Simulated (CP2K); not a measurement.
# CH2AlFO (SMILES F[CH]1[O][AlH]1): PM3

What is the energy difference between two shapes of CH2AlFO at PM3? 

The results are computed with CP2K 2026.2.

4 further runs of the same task are left out: 4 set aside as unsound or not needed.

## Step 1: The molecule

The species is CH2AlFO (6 atoms), meant as a singlet with charge 0. SMILES: `F[CH]1[O][AlH]1`. Geometry: a GFN2-xTB relaxation, a rough one for these elements and not checked as a minimum.

Bond lengths: F1–C2 1.363 Å, C2–Al4 1.924 Å, O3–Al4 1.660 Å, C2–H5 1.094 Å, Al4–H6 1.508 Å. Angles: F1–C2–Al4 117.5°, C2–Al4–O3 51.4°, F1–C2–H5 107.2°, Al4–C2–H5 134.9°, C2–Al4–H6 155.7°, O3–Al4–H6 152.0°. A long bond or contact: C2–O3 1.573 Å.

## Step 2: Energy and gradient at PM3

qs.inp reads:

```
&global
  project qs
  run_type ENERGY_FORCE
  print_level MEDIUM
&end
&force_eval
  method QS
  &dft
    charge 0
    multiplicity 1
    ! Quickstep
    &qs
      method PM3
      eps_default 1.0E-10
      &se
        &coulomb
          cutoff [angstrom] 50
          rc_range [angstrom] 0
        &end
        &exchange
          cutoff [angstrom] 50
          rc_range [angstrom] 0
        &end
      &end
    &end
    &poisson
      periodic NONE
      poisson_solver ANALYTIC
    &end
    ! self-consistent field
    &scf
      scf_guess ATOMIC
      eps_scf 1.0E-06
      max_scf 40
      &ot ON
        minimizer DIIS
        preconditioner FULL_ALL
      &end
      &outer_scf
        eps_scf 1.0E-06
        max_scf 8
      &end
    &end
    &print
      &moments
        periodic F
        reference COM
        max_moment 1
      &end
      &mo_cubes
        nlumo 3
        nhomo -1
        write_cube F
      &end
      &hirshfeld OFF
      &end
    &end
  &end
  &subsys
    &cell
      abc [angstrom] 15.9 14.4 14.2
      periodic NONE
    &end
    &coord
      SCALED T
      F    0.55748679   0.42419271   0.57682606
      C    0.55823145   0.47157743   0.49369789
      O    0.49955535   0.41774688   0.42317394
      Al   0.45255975   0.51789826   0.44733380
      H    0.62224654   0.46759618   0.46570000
      H    0.37775346   0.58225313   0.44423169
    &end
  &end
  &print
    &forces ON
    &end
  &end
&end
```

Command:

```bash
$ OMP_NUM_THREADS=1 cp2k.psmp qs.inp > qs.out
```

The program printed:

```text
CP2K| version string:                                       CP2K version 2026.2
[...]
 GLOBAL| Method name                                                        CP2K
[...]
 GLOBAL| Run type                                                   ENERGY_FORCE
[...]
                             - Atoms:                                          6
[...]
                             - Spherical basis functions:                     18
[...]
 Number of electrons:                                                         22
[...]
     1 OT DIIS     0.15E+00    0.0     0.39324020       -31.0080886994 -3.10E+01
[...]
     3 OT DIIS     0.15E+00    0.0     0.00000053       -34.2091194953 -1.07E-10
  *** SCF run converged in     3 steps ***
  Core-core repulsion energy [eV]:                           1127.02152908745552
  Core Hamiltonian energy [eV]:                             -1553.98995400709009
  Two-electron integral energy [eV]:                        -1007.81811412490936
  Electronic energy [eV]:                                   -2057.89901106954494
  Total energy [eV]:                                         -930.87748198208919
  Atomic reference energy [eV]:                               929.87878416331284
  Heat of formation [kcal/mol]:                               -23.03052064420866
[...]
 SE_DIPOLE| Moment [Debye]          0.46349456      -1.99381105       0.86032304
 SE_DIPOLE| Derivative [a.u.]       0.00000000       0.00000000       0.00000000
 *** WARNING in qs_scf_post_se.F:140 :: Printing of MO cube files not ***
 *** implemented for Semi-Empirical method.                           ***
 ENERGY| Total FORCE_EVAL ( QS ) energy [hartree]            -34.209119495339792
 FORCES| Atomic forces [hartree/bohr]
 FORCES|   Atom     x               y               z               |f|
 FORCES|      1 -2.67354317E-02  2.87282096E-02 -4.81619327E-02   6.21262030E-02
 FORCES|      2 -3.50948856E-02 -4.35970100E-02 -1.94670296E-02   5.92563542E-02
 FORCES|      3  5.52320333E-02 -1.67388658E-02  3.24283256E-02   6.61994217E-02
 FORCES|      4  1.39431246E-02  1.92368936E-02  3.69957803E-02   4.39676763E-02
 FORCES|      5 -5.07843298E-03  8.73391702E-03 -1.47838064E-03   1.02106512E-02
 FORCES|      6 -2.26640757E-03  3.63685559E-03 -3.16762910E-04   4.29693618E-03
 FORCES| Sum    -1.66533454E-16 -3.33066907E-16 -4.02455846E-16
 FORCES| Total atomic force                                       5.48304354E-16
[...]
```

It took 0.46 s on 1 thread of Arm Neoverse V2, shared host.

## Step 3: The distorted shape at the same level

mol.inp reads:

```
&global
    project mol
    run_type ENERGY_FORCE
    print_level MEDIUM
&end global

&force_eval
    method QS
    &dft
        ! Quickstep
        &qs
            method PM3
            eps_default 1.0E-10
            &se
                &coulomb
                    cutoff [angstrom] 50
                    rc_range [angstrom] 0
                &end coulomb
                &exchange
                    cutoff [angstrom] 50
                    rc_range [angstrom] 0
                &end exchange
            &end se
        &end qs
        ! cluster boundary conditions
        &poisson
            periodic NONE
            poisson_solver ANALYTIC
        &end poisson
        ! SCF settings
        &scf
            scf_guess ATOMIC
            eps_scf 1.0E-06
            max_scf 40
            &ot
                minimizer DIIS
                preconditioner FULL_ALL
            &end ot
            &outer_scf
                eps_scf 1.0E-06
                max_scf 8
            &end outer_scf
        &end scf
        ! extra output
        &print
            &moments
                periodic F
                reference COM
                max_moment 1
            &end moments
            &mo_cubes
                nlumo 3
                nhomo -1
                write_cube F
            &end mo_cubes
            &hirshfeld OFF
            &end hirshfeld
        &end print
    &end dft
    &subsys
        &cell
            abc 15.9 14.4 14.1
            periodic NONE
        &end cell
        &coord
            SCALED T
            F    0.55991182   0.41605965   0.57443773
            C    0.55043214   0.46309042   0.49618418
            O    0.49753138   0.41662229   0.42556227
            Al   0.45500509   0.51210021   0.44830135
            H    0.62239157   0.47318535   0.46992809
            H    0.37760843   0.58394035   0.44662106
        &end coord
    &end subsys
    &print
        &forces ON
        &end forces
    &end print
&end force_eval
```

Command:

```bash
$ OMP_NUM_THREADS=1 cp2k.psmp -i mol.inp -o mol.out
```

The program printed:

```text
CP2K| version string:                                       CP2K version 2026.2
[...]
 GLOBAL| Method name                                                        CP2K
[...]
 GLOBAL| Run type                                                   ENERGY_FORCE
[...]
                             - Atoms:                                          6
[...]
                             - Spherical basis functions:                     18
[...]
 Number of electrons:                                                         22
[...]
     1 OT DIIS     0.15E+00    0.0     0.41016921       -30.8717217056 -3.09E+01
[...]
     5 OT DIIS     0.15E+00    0.0     0.00000066       -34.1918315577 -1.28E-10
  *** SCF run converged in     5 steps ***
  Core-core repulsion energy [eV]:                           1151.00735640196967
  Core Hamiltonian energy [eV]:                             -1552.68683377562388
  Two-electron integral energy [eV]:                        -1057.45515180171537
  Electronic energy [eV]:                                   -2081.41440967648123
  Total energy [eV]:                                         -930.40705327451178
  Atomic reference energy [eV]:                               929.87878416331284
  Heat of formation [kcal/mol]:                               -12.18217607210951
[...]
 SE_DIPOLE| Moment [Debye]          0.08192357      -1.53141805       0.79189240
 SE_DIPOLE| Derivative [a.u.]       0.00000000       0.00000000       0.00000000
 *** WARNING in qs_scf_post_se.F:140 :: Printing of MO cube files not ***
 *** implemented for Semi-Empirical method.                           ***
 ENERGY| Total FORCE_EVAL ( QS ) energy [hartree]            -34.191831557704333
 FORCES| Atomic forces [hartree/bohr]
 FORCES|   Atom     x               y               z               |f|
 FORCES|      1 -3.12137971E-02 -1.50698796E-02  1.51749346E-02   3.78375612E-02
 FORCES|      2  5.84248129E-02  1.97488735E-02 -6.48934671E-02   8.95245153E-02
 FORCES|      3  8.01139889E-02 -1.21604488E-01 -3.90142666E-03   1.45674719E-01
 FORCES|      4 -7.17790184E-02  1.28674165E-01  4.79867434E-02   1.54958045E-01
 FORCES|      5 -5.13262769E-02 -4.77669516E-05  6.40795269E-03   5.17247604E-02
 FORCES|      6  1.57802906E-02 -1.17009043E-02 -7.74736972E-04   1.96603395E-02
 FORCES| Sum     1.11022302E-16  6.10622664E-16  5.82867088E-16
 FORCES| Total atomic force                                       8.51422358E-16
[...]
```

Wall time 0.46 s (1 thread of Arm Neoverse V2, shared host).

## Step 4: Summary of results

Level: PM3.

| quantity | value |
| --- | --- |
| first shape: total energy | -34.20912 Eh |
| first shape: dipole moment | 2.22 D |
| first shape: heat of formation at this unrelaxed shape | -23.0 kcal/mol |
| first shape: largest force on an atom | 3.404 eV/Å |
| distorted shape: total energy | -34.19183 Eh |
| distorted shape: dipole moment | 1.73 D |
| distorted shape: heat of formation at this unrelaxed shape | -12.2 kcal/mol |
| distorted shape: largest force on an atom | 7.968 eV/Å |
| energy change with the atoms displaced | 0.470 eV |

**Reading.** With the atoms displaced the energy rises by 0.47 eV (10.8 kcal/mol). The first shape isn't relaxed at this level, so the change isn't measured from a minimum. The largest force (first shape) is 3.40 eV/Å: the shape isn't a stationary point for this species at this level.
